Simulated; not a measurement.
# Sn3SbSe: from a guess to a relaxed structure

Aim: relax a trial structure of Sn3SbSe and see where it ends.

Method: DFT PBE, scalar-relativistic, plane waves, PAW.

## 1. The structure to begin with

Symmetry: Pm-3m, No. 221, cubic system. Conventional cell: a = 5.478 Å, b = 5.478 Å, c = 5.478 Å, α = 90.00°, β = 90.00°, γ = 90.00°. Sn (site symmetry 4/mmm) has 2 Se at 2.74 Å as nearest neighbours. Around Sb (site symmetry m-3m) lie 12 Sn at 3.87 Å. Se (site symmetry m-3m) is surrounded by 6 Sn at 2.74 Å.

As a file:

```
CELL_PARAMETERS angstrom
5.47802 0.00000 0.00000
0.00000 5.47802 0.00000
0.00000 0.00000 5.47802
ATOMIC_POSITIONS crystal
Sn 0.50000 0.00000 0.00000
Sn 0.00000 0.50000 0.00000
Sn 0.00000 0.00000 0.50000
Sb 0.50000 0.50000 0.50000
Se 0.00000 0.00000 0.00000
```

The cell is invented: random cell by space group and Wyckoff sites (Pm-3m, No. 221). Its size is a rough estimate.

## 2. Probe: one point on a coarse mesh

input.yaml

```yaml
crystal:
  lattice:
    - [5.47801857, 0.0, 0.0]
    - [0.0, 5.47801857, 0.0]
    - [0.0, 0.0, 5.47801857]
  atoms:
    - { symbol: Sn, position: [0.5, 0.0, 0.0] }
    - { symbol: Sn, position: [0.0, 0.5, 0.0] }
    - { symbol: Sn, position: [0.0, 0.0, 0.5] }
    - { symbol: Sb, position: [0.5, 0.5, 0.5] }
    - { symbol: Se, position: [0.0, 0.0, 0.0] }
basis:
  ecutwfc: 420
kpoints:
  mp_grid: { grid: [4, 4, 4] }
hamiltonian:
  xc: pbe
scf:
  occupations: { method: gaussian, width: 0.1 }
  lower_state_search: "off"
output:
  forces: true
  stress: true
  eigenvalues: true
```

Started as:

```sh
$ dft run input.yaml --threads 1 --pin off --max-ram 2560MiB --backend cpu --events-out ev --progress --plain --runs-dir out
```

Standard output, cut to the lines that bear on the results:

```text
[...]
SCF converged after 7 iterations
Free energy (F): -30024.250375 eV
[...]
E sigma→0 (E₀):  -30024.242812 eV
Entropy (-TS):   -0.015126 eV (-3.025 meV/atom)
Fermi energy:    8.019250 eV
[...]
--- Forces (eV/Å), atoms counted from 1 ---
  atom   1  Sn     0.00000000    -0.00000000     0.00000000
  atom   2  Sn     0.00000000     0.00000000     0.00000000
  atom   3  Sn     0.00000000     0.00000000     0.00000000
  atom   4  Sb     0.00000000     0.00000000    -0.00000000
  atom   5  Se    -0.00000000    -0.00000000     0.00000000
[...]
--- Stress (GPa, compression-positive) ---
        1.664075      -0.000000       0.000000
        0.000000       1.664075       0.000000
        0.000000       0.000000       1.664075
  P = ⅓ Tr σ = 1.6641 GPa (16.641 kbar)
--- Band table (eV; the first three rows and the last of 10) ---
[...]
```

Run time: 4.5 s. Hardware: 1 thread of Arm Neoverse V2, shared host; peak memory 0.43 GiB.

Read-out: pressure 1.7 GPa, largest force 0.00 eV/Å, gap on this mesh none (metal). A guess like this is first relaxed loosely on the coarse mesh.

## 3. A loose first relaxation

input.yaml: that of step 2 with these lines changed.

```diff
@@ -24 +24,6 @@
   eigenvalues: true
+relax:
+  adjacent_minimum: "off"
+  f_tol: 0.04
+  max_steps: 70
+  cell: { stress_tol: 0.4 }
```

Started as:

```sh
$ dft run input.yaml --threads 1 --pin off --max-ram 2560MiB --backend cpu --events-out ev --progress --plain --runs-dir out
```

Standard output, cut to the lines that bear on the results:

```text
Warning: RAYON_NUM_THREADS=1 ignored (pool sized by the plan → 1); use --threads N
[...]
Pseudopotentials: kind: paw
Pseudopotential: Sn, paw, valence charge 14, recommended cutoff 420 eV (normal), Sn.paw
Pseudopotential: Sb, paw, valence charge 15, recommended cutoff 420 eV (normal), Sb.paw
Pseudopotential: Se, paw, valence charge 16, recommended cutoff 420 eV (normal), Se.paw
Functional definition: PBE
[...]
Crystal: 5 atoms, lattice volume = 164.388 Å³
Basis set: ecut = 420 eV, 3191 PW (Γ), exchange–correlation on 80×80×80 points (8 copies of the dense FFT grid, shifted against one another)
Bands: 44, of which v1, the nominal top of the filled ones, is band 37 counted from 1 (36 counted from 0)
Symmetry: 48 space group operations
Space group: Pm-3m (ITA 221), of the structure as read, at distance tolerance 5.5e-5 Å
k-points: 10 of 64
[...]
       -0.000000       0.000000       0.146232
  P = ⅓ Tr σ = 0.1462 GPa (1.462 kbar)
--- Band table (eV; the first three rows and the last of 10) ---
[...]
--- Relaxed structure (2 steps of the walk, 2 accepted, 1 SCFs on fresh bases) ---
  F+E_penalty+E_count = -30024.28838905 eV   max|allowed force component| = 5.669e-29 eV/Å   (the final SCF, on the basis selected at the relaxed cell)
  cell:  # Å, volume = 171.2975 Å³
    - [5.553715632953577, -7.703719777548943e-34, 1.0271626370065257e-33]
    - [-5.135813185032629e-34, 5.553715632953577, 0.0]
    - [1.0271626370065257e-33, 0.0, 5.553715632953577]
  atoms:
    - { symbol: Sn, position: [0.49999999999999994, -7.969014985061896e-35, -1.4062967620697472e-35] }
    - { symbol: Sn, position: [2.554772451093373e-34, 0.49999999999999994, -2.343827936782911e-36] }
    - { symbol: Sn, position: [1.1484756890236264e-34, 3.7501246988526574e-35, 0.49999999999999994] }
    - { symbol: Sb, position: [0.49999999999999994, 0.49999999999999994, 0.49999999999999994] }
    - { symbol: Se, position: [-2.601649009829031e-34, -5.625187048278986e-35, -2.343827936782911e-36] }
```

It took 16 s on 1 thread of Arm Neoverse V2, shared host; peak memory 0.44 GiB.

Relaxation path:

| step | E - E(step 1) (eV/cell) | largest force component (eV/Å) | pressure (GPa) | volume (Å³) |
| --- | --- | --- | --- | --- |
| 1 | 0.0000 | 0.0000 | 1.66 | 164.39 |
| 2 | -0.0369 | 0.0000 | 0.15 | 171.30 |
| 3 | -0.0380 | 0.0000 | 0.15 | 171.30 |

Step 1 is the start. Step 3 repeats the geometry before it on a plane-wave basis chosen anew for that cell, so its energy need not be comparable with the rows above.

|  | before | after | change |
| --- | --- | --- | --- |
| a (Å) | 5.478 | 5.554 | +1.4 % |
| b (Å) | 5.478 | 5.554 | +1.4 % |
| c (Å) | 5.478 | 5.554 | +1.4 % |
| volume (Å³/atom) | 32.88 | 34.26 | +4.2 % |
| shortest distance (Å) | 2.739 | 2.777 | +1.4 % |
| space group (0.01 Å) | Pm-3m | Pm-3m | same |

The run keeps the 48 symmetry operations of the start, so it could not have lowered the symmetry.

(Continued in part 2 of 2.)
